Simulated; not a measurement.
# Na on Sr(110): two geometries relaxed

Each is relaxed from a guess. The slab cell is 2×2, 4 layers thick, and the adsorbate is set down on it by hand.

Program: an electronic-structure code. Level of theory: DFT PBEsol, plane waves, PAW, scalar-relativistic, no spin polarisation. These are calculated values, not measurements.

### Step 1. Starting point

The cell holds 17 atoms (NaSr16): a = 12.160 Å, b = 8.598 Å, c = 18.449 Å, α = 90.00°, β = 90.00°, γ = 90.00°.

The coordinates stand in the first input below.

### Step 2. Relaxing end A

Contents of input.yaml:

```yaml
crystal:
  lattice:
    - [12.16, 0.0, 0.0]
    - [0.0, 8.598418, 0.0]
    - [0.0, 0.0, 18.448814]
  atoms:
    - { symbol: Sr, position: [0.25, 0.25, 0.054204] }
    - { symbol: Sr, position: [0.75, 0.25, 0.054204] }
    - { symbol: Sr, position: [0.25, 0.75, 0.054204] }
    - { symbol: Sr, position: [0.75, 0.75, 0.054204] }
    - { symbol: Sr, position: [0.0, 0.0, 0.1707213] }
    - { symbol: Sr, position: [0.5, 0.0, 0.1707213] }
    - { symbol: Sr, position: [0.0, 0.5, 0.1707213] }
    - { symbol: Sr, position: [0.5, 0.5, 0.1707213] }
    - { symbol: Sr, position: [0.25, 0.25, 0.2872385] }
    - { symbol: Sr, position: [0.75, 0.25, 0.2872385] }
    - { symbol: Sr, position: [0.25, 0.75, 0.2872385] }
    - { symbol: Sr, position: [0.75, 0.75, 0.2872385] }
    - { symbol: Sr, position: [0.0, 0.0, 0.4037557] }
    - { symbol: Sr, position: [0.5, 0.0, 0.4037557] }
    - { symbol: Sr, position: [0.0, 0.5, 0.4037557] }
    - { symbol: Sr, position: [0.5, 0.5, 0.4037557] }
    - { symbol: Na, position: [0.1769132, 0.8508762, 0.5511907] }
basis:
  ecutwfc: 420.0
kpoints:
  mp_grid: { grid: [2, 3, 1] }
hamiltonian:
  xc: pbesol
scf:
  occupations: { method: gaussian, width: 0.1 }
  lower_state_search: "off"
relax:
  f_tol: 0.03
  max_steps: 60
  adjacent_minimum: "off"
  constraints: [{ sites: [0, 1, 2, 3] }]
```

Run with:

```sh
dft run input.yaml --threads 4 --pin off --max-ram 10240MiB --backend cpu --events-out ev --progress --plain --runs-dir out
```

Standard output, shortened:

```text
Warning: RAYON_NUM_THREADS=4 ignored (pool sized by the plan → 4); use --threads N
[...]
Pseudopotentials: kind: paw
Pseudopotential: Sr, paw, valence charge 10, recommended cutoff 420 eV (normal), Sr.paw
Pseudopotential: Na, paw, valence charge 9, recommended cutoff 420 eV (normal), Na.paw
Functional definition: PBEsol
[...]
Crystal: 17 atoms, lattice volume = 1928.948 Å³
Basis set: ecut = 420 eV, 37681 PW (Γ), exchange–correlation on 180×120×250 points (8 copies of the dense FFT grid, shifted against one another)
Bands: 102, of which v1, the nominal top of the filled ones, is band 85 counted from 1 (84 counted from 0)
Symmetry: 1 space group operations
Space group: P1 (ITA 1), of the structure as read, at distance tolerance 1.2e-4 Å
k-points: 4 of 6 (time reversal used)
[...]
SCF iter   1: F=—  HF=-57345.206093 eV  |F-HF|=—  |Δ(HF+E_count)|=         —  Δρ=1.78e-3  dr2=1.11e0  ethr=1.77e-3  ⟨swp⟩=18.0  Hψ=2572  notcnv=0
[...]
relax step   1: F+E_penalty+E_count = -57345.13428593 eV  Δ(F+E_penalty+E_count) = +0.000e0 eV  max|allowed force component| = 2.452e-1 eV/Å  Δτ_max = 0.0000 Å  (6 SCF iters, dr2 threshold 2.25e-5 eV, accepted)
[...]
relax step   4: F+E_penalty+E_count = -57345.43798894 eV  Δ(F+E_penalty+E_count) = -7.976e-2 eV  max|allowed force component| = 2.480e-1 eV/Å  Δτ_max = 0.1953 Å  (4 SCF iters, dr2 threshold 4.43e-5 eV, accepted)
[...]
relax step   7: F+E_penalty+E_count = -57345.62001179 eV  Δ(F+E_penalty+E_count) = -5.206e-2 eV  max|allowed force component| = 1.601e-1 eV/Å  Δτ_max = 0.1957 Å  (5 SCF iters, dr2 threshold 3.18e-5 eV, accepted)
[...]
relax step  10: F+E_penalty+E_count = -57345.70109550 eV  Δ(F+E_penalty+E_count) = -1.292e-2 eV  max|allowed force component| = 1.636e-2 eV/Å  Δτ_max = 0.2000 Å  (7 SCF iters, accepted)
[...]
relax step  12: F+E_penalty+E_count = -57345.70322790 eV  Δ(F+E_penalty+E_count) = -7.081e-4 eV  max|allowed force component| = 7.077e-3 eV/Å  Δτ_max = 0.0554 Å  (6 SCF iters, accepted)
[...]
relax step  13: F+E_penalty+E_count = -57345.70388493 eV  Δ(F+E_penalty+E_count) = -6.570e-4 eV  max|allowed force component| = 3.357e-3 eV/Å  Δτ_max = 0.0831 Å  (6 SCF iters, accepted)
NSCF: frozen V_eff on 4 k-points
```

### Step 3. More of the same log: end point A relaxed

Output, continued:

```text
the band table was solved once a step of the walk had ended and its energy, with any forces and stress, was formed, with the checks that follow a solve (2329 applications of the Hamiltonian). They found nothing against the state; the energy, forces and stress were not computed again (output.eigenvalues in the input reference)
Free energy (F): -57345.703885 eV
Harris-Foulkes:  -57345.703885 eV  (|F-HF|=1.96e-8)
Internal energy: -57345.602512 eV  (E = F + TS)
E sigma→0 (E₀):  -57345.653198 eV
Entropy (-TS):   -0.101373 eV (-5.963 meV/atom)
Fermi energy:    1.060173 eV
--- Per-component energies (eV) ---
[...]
  E_band       = -3092.410527
  E_kinetic    = 3970.361674
  E_local      = -36037.995728  (includes V_loc(G=0)·N_el)
  E_nonlocal   = 3387.274412
  E_hartree    = 14434.176381
  E_xc         = -2739.481034
  E_vxc        = -2573.379840  (∫ρ·V_xc dr)
  E_paw        = -42566.916711  (= ΣΔE_a)
  E_vpaw       = -707.019772  (= ΣTr[D̂ρ^β])
  E_aug_tail   = -0.000045  (compensation charges beyond the density's cutoff)
  E_ewald      = 2204.774286
  E_core_change = 2.204252  (= ΣΔE_core)
  E_smearing   = -0.101373  (= −TS)
  E_closure    = 0.000000  (closes the sum)
  Σ components = -57345.703885   (vs F -57345.703885, Δ=0.00e0)
--- Forces (eV/Å), atoms counted from 1 ---
  atom   1  Sr     0.00173994     0.00290788     0.01426126
  atom   2  Sr     0.00194669     0.00301012    -0.01359167
  atom   3  Sr     0.00167910     0.00178822     0.02837648
  atom   4  Sr     0.00196516     0.00158698    -0.03085274
  atom   5  Sr    -0.00020557     0.00026774     0.00006690
  atom   6  Sr    -0.00132815     0.00002114    -0.00040572
  atom   7  Sr    -0.00045880    -0.00024544     0.00023712
  atom   8  Sr     0.00005014    -0.00083589     0.00117298
  atom   9  Sr     0.00006727    -0.00202730     0.00194337
  atom  10  Sr    -0.00056181     0.00085239     0.00040160
  atom  11  Sr    -0.00037401    -0.00023321    -0.00096637
  atom  12  Sr    -0.00068884    -0.00183584    -0.00083327
  atom  13  Sr     0.00240724    -0.00264802     0.00003717
  atom  14  Sr    -0.00150627    -0.00054105    -0.00091011
  atom  15  Sr    -0.00176739    -0.00119921    -0.00055979
  atom  16  Sr     0.00039287    -0.00142751    -0.00109332
  atom  17  Na    -0.00335692     0.00057372     0.00275004
  max |Σ_I F_I| component: 3.39e-5 eV/Å
--- Band table (eV) ---
  k-point 0: bands = ["-51.7502", "-36.1186", "-36.1057", "-36.0755", "-36.0702", "-35.9970", "-35.9962", "-35.9926", "-35.9917", "-35.4366", "-35.4273", "-35.3984", "-35.3918", "-35.3905", "-35.3876", "-35.3875", "-35.2485", "-23.8442", "-23.8321", "-23.8292", "-18.1406", "-18.1225", "-18.1013", "-18.0983", "-18.0943", "-18.0833", "-18.0823", "-18.0668", "-18.0577", "-18.0464", "-18.0239", "-18.0219", "-18.0134", "-18.0113", "-18.0060", "-18.0006", "-17.9993", "-17.9719", "-17.9651", "-17.9645", "-17.9634", "-17.9596", "-17.8965", "-17.8953", "-17.4725", "-17.4661", "-17.4626", "-17.4600", "-17.4504", "-17.4489", "-17.4399", "-17.4358", "-17.4127", "-17.4120", "-17.4042", "-17.3956", "-17.3835", "-17.3747", "-17.3737", "-17.3690", "-17.3574", "-17.3522", "-17.3429", "-17.3249", "-17.3174", "-17.2615", "-17.2371", "-17.2336", "-2.2540", "-1.2594", "-1.0877", "-1.0756", "-0.3543", "-0.3407", "-0.0858", "-0.0700", "0.0364", "0.2570", "0.2741", "0.5226", "0.5617", "0.6953", "0.8251", "1.0206", "1.0403", "1.2139", "1.2365", "1.3178", "1.3220", "1.4274", "1.4358", "1.4780", "1.5036", "1.5290", "1.5619", "1.5624", "1.6878", "1.7840", "1.8230", "1.8728", "1.8969", "1.9009"]
  k-point 1: bands = ["-51.7502", "-36.1184", "-36.1059", "-36.0748", "-36.0709", "-35.9962", "-35.9954", "-35.9935", "-35.9926", "-35.4366", "-35.4272", "-35.3985", "-35.3907", "-35.3899", "-35.3886", "-35.3883", "-35.2485", "-23.8442", "-23.8321", "-23.8292", "-18.1395", "-18.1236", "-18.0968", "-18.0922", "-18.0854", "-18.0837", "-18.0781", "-18.0551", "-18.0489", "-18.0434", "-18.0297", "-18.0210", "-18.0198", "-18.0154", "-18.0142", "-17.9958", "-17.9828", "-17.9821", "-17.9669", "-17.9641", "-17.9569", "-17.9561", "-17.9189", "-17.9180", "-17.4706", "-17.4601", "-17.4537", "-17.4490", "-17.4429", "-17.4419", "-17.4330", "-17.4323", "-17.4138", "-17.4085", "-17.3969", "-17.3963", "-17.3897", "-17.3843", "-17.3777", "-17.3586", "-17.3582", "-17.3567", "-17.3498", "-17.3395", "-17.3379", "-17.2609", "-17.2420", "-17.2364", "-1.9675", "-1.1795", "-0.9941", "-0.8381", "-0.8261", "-0.3103", "-0.2202", "-0.2131", "-0.0645", "-0.0532", "0.2490", "0.6011", "0.6572", "0.7335", "0.9092", "0.9524", "1.0728", "1.3022", "1.3646", "1.4051", "1.4196", "1.4827", "1.5464", "1.5994", "1.6331", "1.6400", "1.6703", "1.6929", "1.7220", "1.7957", "1.8012", "1.8398", "1.8679", "1.8833"]
  k-point 2: bands = ["-51.7502", "-36.1186", "-36.1057", "-36.0755", "-36.0702", "-35.9970", "-35.9962", "-35.9926", "-35.9917", "-35.4366", "-35.4273", "-35.3984", "-35.3917", "-35.3906", "-35.3876", "-35.3875", "-35.2485", "-23.8442", "-23.8321", "-23.8292", "-18.1406", "-18.1225", "-18.1012", "-18.0984", "-18.0942", "-18.0837", "-18.0818", "-18.0668", "-18.0577", "-18.0465", "-18.0238", "-18.0221", "-18.0133", "-18.0115", "-18.0060", "-18.0003", "-17.9995", "-17.9719", "-17.9656", "-17.9639", "-17.9621", "-17.9610", "-17.8963", "-17.8955", "-17.4730", "-17.4663", "-17.4628", "-17.4564", "-17.4560", "-17.4494", "-17.4392", "-17.4378", "-17.4076", "-17.4067", "-17.4035", "-17.3978", "-17.3942", "-17.3753", "-17.3647", "-17.3638", "-17.3601", "-17.3521", "-17.3470", "-17.3255", "-17.3171", "-17.2615", "-17.2374", "-17.2337", "-1.9577", "-1.9241", "-1.0591", "-0.9618", "-0.0284", "0.0721", "0.0835", "0.0843", "0.0880", "0.0919", "0.1140", "0.1372", "0.7319", "0.7402", "0.8112", "0.8177", "0.8595", "1.1598", "1.2390", "1.3388", "1.3407", "1.3477", "1.3563", "1.3586", "1.4779", "1.5205", "1.5308", "1.5563", "1.6830", "1.7529", "1.8270", "1.8638", "1.8716", "1.8974"]
  k-point 3: bands = ["-51.7502", "-36.1184", "-36.1059", "-36.0748", "-36.0709", "-35.9962", "-35.9954", "-35.9935", "-35.9926", "-35.4366", "-35.4272", "-35.3985", "-35.3907", "-35.3900", "-35.3886", "-35.3883", "-35.2485", "-23.8442", "-23.8321", "-23.8292", "-18.1395", "-18.1236", "-18.0968", "-18.0922", "-18.0854", "-18.0836", "-18.0782", "-18.0551", "-18.0490", "-18.0434", "-18.0297", "-18.0209", "-18.0198", "-18.0153", "-18.0142", "-17.9958", "-17.9829", "-17.9819", "-17.9658", "-17.9651", "-17.9569", "-17.9560", "-17.9188", "-17.9180", "-17.4704", "-17.4602", "-17.4494", "-17.4489", "-17.4486", "-17.4407", "-17.4334", "-17.4332", "-17.4111", "-17.4078", "-17.4045", "-17.3935", "-17.3904", "-17.3795", "-17.3726", "-17.3626", "-17.3621", "-17.3546", "-17.3539", "-17.3378", "-17.3365", "-17.2610", "-17.2419", "-17.2363", "-1.6836", "-1.6483", "-0.9490", "-0.9028", "-0.7817", "-0.6886", "-0.0905", "0.0171", "0.2703", "0.3164", "0.3552", "0.4185", "0.7235", "0.7661", "0.8639", "1.0071", "1.0714", "1.1421", "1.1558", "1.2079", "1.3217", "1.3264", "1.3597", "1.4698", "1.6046", "1.6682", "1.7216", "1.7265", "1.7666", "1.7745", "1.8156", "1.8700", "1.9227", "1.9244"]
--- Relaxed structure (13 steps of the walk, 13 accepted, 0 SCFs on fresh bases) ---
  F+E_penalty+E_count = -57345.70388493 eV   max|allowed force component| = 3.357e-3 eV/Å
  atoms:
    - { symbol: Sr, position: [0.25, 0.25, 0.054204] }
    - { symbol: Sr, position: [0.7500000000000001, 0.25, 0.054204] }
    - { symbol: Sr, position: [0.25, 0.75, 0.054204] }
    - { symbol: Sr, position: [0.7500000000000001, 0.75, 0.054204] }
    - { symbol: Sr, position: [-0.00015982287940303583, 0.001313702192885455, 0.16475175599677352] }
    - { symbol: Sr, position: [0.5005096289554881, 0.0013734649110552566, 0.1647707551273899] }
    - { symbol: Sr, position: [-5.6717412142994774e-5, 0.5008753149783043, 0.16486408651076243] }
    - { symbol: Sr, position: [0.5003628592075696, 0.5009512778769928, 0.16482093910899204] }
    - { symbol: Sr, position: [0.25025192418244796, 0.2528485939015697, 0.27451371063834823] }
    - { symbol: Sr, position: [0.7502758908243621, 0.25300000245424004, 0.27306340473000046] }
    - { symbol: Sr, position: [0.25026890171754007, 0.7531374039734938, 0.2732959804086921] }
    - { symbol: Sr, position: [0.750290532902788, 0.7528203756564537, 0.27203685890710394] }
    - { symbol: Sr, position: [0.003179021659809005, 0.0005503858789583466, 0.3846261841247229] }
    - { symbol: Sr, position: [0.4974421250629076, 0.00032769483538528006, 0.3846226369303413] }
    - { symbol: Sr, position: [0.004216493274869918, 0.5076265862750495, 0.3848110888739395] }
    - { symbol: Sr, position: [0.49654928582460817, 0.5074573040705479, 0.3847676690084643] }
    - { symbol: Na, position: [0.2507369589317976, 0.7554601985023806, 0.4771822831546279] }
```

Run time: 2.3 min. Hardware: 4 threads of Intel Xeon Platinum 8375C at 2.90GHz (Ice Lake), shared host; peak memory 3.6 GiB.

Step by step:

```csv
step,energy from step 1 (eV/cell),largest force component (eV/Å)
1,0.0000,0.2452
2,-0.1199,0.2112
3,-0.2239,0.2443
4,-0.3037,0.2480
5,-0.3731,0.2340
6,-0.4337,0.2043
7,-0.4857,0.1601
8,-0.5235,0.0946
9,-0.5539,0.0404
10,-0.5668,0.0164
11,-0.5682,0.0168
12,-0.5689,0.0071
13,-0.5696,0.0034
```

Step 1 is the start. 4 atoms are held fixed.

The atom that moved most is Na17, by 1.83 Å.

### Step 4. End point B

The second end starts from a geometry with the move made by hand.

Contents of input.yaml:

```yaml
crystal:
  lattice:
    - [12.16, 0.0, 0.0]
    - [0.0, 8.598418, 0.0]
    - [0.0, 0.0, 18.448814]
  atoms:
    - { symbol: Sr, position: [0.25, 0.25000001, 0.05420403] }
    - { symbol: Sr, position: [0.75, 0.25000001, 0.05420403] }
    - { symbol: Sr, position: [0.25, 0.75000004, 0.05420403] }
    - { symbol: Sr, position: [0.75, 0.75000004, 0.05420403] }
    - { symbol: Sr, position: [0.0, 0.0, 0.17072125] }
    - { symbol: Sr, position: [0.5, 0.0, 0.17072125] }
    - { symbol: Sr, position: [0.0, 0.50000003, 0.17072125] }
    - { symbol: Sr, position: [0.5, 0.50000003, 0.17072125] }
    - { symbol: Sr, position: [0.25, 0.25000001, 0.28723848] }
    - { symbol: Sr, position: [0.75, 0.25000001, 0.28723848] }
    - { symbol: Sr, position: [0.25, 0.75000004, 0.28723848] }
    - { symbol: Sr, position: [0.75, 0.75000004, 0.28723848] }
    - { symbol: Sr, position: [0.0, 0.0, 0.4037557] }
    - { symbol: Sr, position: [0.5, 0.0, 0.4037557] }
    - { symbol: Sr, position: [0.0, 0.50000003, 0.4037557] }
    - { symbol: Sr, position: [0.5, 0.50000003, 0.4037557] }
    - { symbol: Na, position: [0.33333333, 0.6666667, 0.55281677] }
basis:
  ecutwfc: 420.0
kpoints:
  mp_grid: { grid: [2, 3, 1] }
hamiltonian:
  xc: pbesol
scf:
  occupations: { method: gaussian, width: 0.1 }
  lower_state_search: "off"
relax:
  f_tol: 0.03
  max_steps: 60
  adjacent_minimum: "off"
  constraints: [{ sites: [0, 1, 2, 3] }]
```

Run with:

```sh
dft run input.yaml --threads 4 --pin off --max-ram 10240MiB --backend cpu --events-out ev --progress --plain --runs-dir out
```

Standard output, shortened:

```text
Warning: RAYON_NUM_THREADS=4 ignored (pool sized by the plan → 4); use --threads N
[...]
Pseudopotentials: kind: paw
Pseudopotential: Sr, paw, valence charge 10, recommended cutoff 420 eV (normal), Sr.paw
Pseudopotential: Na, paw, valence charge 9, recommended cutoff 420 eV (normal), Na.paw
Functional definition: PBEsol
[...]
Crystal: 17 atoms, lattice volume = 1928.948 Å³
Basis set: ecut = 420 eV, 37681 PW (Γ), exchange–correlation on 180×120×250 points (8 copies of the dense FFT grid, shifted against one another)
Bands: 102, of which v1, the nominal top of the filled ones, is band 85 counted from 1 (84 counted from 0)
Symmetry: 1 space group operations
Space group: P1 (ITA 1), of the structure as read, at distance tolerance 1.2e-4 Å
k-points: 4 of 6 (time reversal used)
[...]
relax step   7: F+E_penalty+E_count = -57345.60915734 eV  Δ(F+E_penalty+E_count) = -5.432e-2 eV  max|allowed force component| = 1.731e-1 eV/Å  Δτ_max = 0.1953 Å  (4 SCF iters, dr2 threshold 3.64e-5 eV, accepted)
[...]
relax step  10: F+E_penalty+E_count = -57345.70088606 eV  Δ(F+E_penalty+E_count) = -1.881e-2 eV  max|allowed force component| = 2.099e-2 eV/Å  Δτ_max = 0.2000 Å  (6 SCF iters, dr2 threshold 1.34e-6 eV, accepted)
[...]
relax step  11: F+E_penalty+E_count = -57345.70088646 eV  Δ(F+E_penalty+E_count) = -4.049e-7 eV  max|allowed force component| = 2.101e-2 eV/Å  Δτ_max = 0.0000 Å  (3 SCF iters, accepted)
[...]
relax step  12: F+E_penalty+E_count = -57345.70311195 eV  Δ(F+E_penalty+E_count) = -2.225e-3 eV  max|allowed force component| = 9.073e-3 eV/Å  Δτ_max = 0.1156 Å  (7 SCF iters, accepted)
NSCF: frozen V_eff on 4 k-points
[...]
Free energy (F): -57345.703112 eV
[...]
E sigma→0 (E₀):  -57345.652437 eV
Entropy (-TS):   -0.101350 eV (-5.962 meV/atom)
Fermi energy:    1.059744 eV
[...]
[...]
```

(Continued in part 2 of 2.)
